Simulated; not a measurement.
# K2PdC2: the cost of one run

Computed with an electronic-structure code (DFT PBEsol, scalar-relativistic, plane waves, PAW, unless a step's input says otherwise).

### 1 The starting structure

Symmetry: P-3m1, No. 164, trigonal system. The conventional cell has a = 5.118 Å, b = 5.118 Å, c = 5.258 Å, α = 90.00°, β = 90.00°, γ = 120.00°. K (site symmetry 3m) has 6 C at 3.00 to 3.45 Å and 3 Pd at 3.30 Å as nearest neighbours. Pd (site symmetry -3m) has 2 C at 2.00 Å as nearest neighbours. C (site symmetry 3m) has 1 C at 1.26 Å as nearest neighbours.

Structure file:

```
CELL_PARAMETERS angstrom
5.11818 0.00000 0.00000
-2.55909 4.43248 0.00000
0.00000 0.00000 5.25814
ATOMIC_POSITIONS crystal
K 0.66667 0.33333 0.72020
K 0.33333 0.66667 0.27980
Pd 0.00000 0.00000 0.00000
C 0.00000 0.00000 0.62020
C 0.00000 0.00000 0.37980
```

Source of the structure: the Materials Project (structure only).

### 2 Probe: one point at the start

Input file input.yaml:

```yaml
crystal:
  lattice:
    - [5.1181840614, 0.0, 0.0]
    - [-2.5590920307, 4.4324774185, 0.0]
    - [0.0, 0.0, 5.25813718]
  atoms:
    - { symbol: K, position: [0.66666667, 0.33333333, 0.72019821] }
    - { symbol: K, position: [0.33333333, 0.66666667, 0.27980179] }
    - { symbol: Pd, position: [0.0, 0.0, 0.0] }
    - { symbol: C, position: [0.0, 0.0, 0.62019678] }
    - { symbol: C, position: [0.0, 0.0, 0.37980322] }
basis:
  ecutwfc: 420
kpoints:
  mp_grid: { grid: [6, 6, 4] }
hamiltonian:
  xc: pbesol
scf:
  occupations: { method: gaussian, width: 0.1 }
output:
  forces: true
  stress: true
  eigenvalues: true
```

On the command line:

```
dft run input.yaml --threads 1 --pin off --max-ram 1228MiB --backend cpu --events-out ev --progress --plain --runs-dir out
```

What time and memory should one allow on 1 thread of an Arm CPU, shared host?

About 5 s, with a peak of 0.37 GiB.
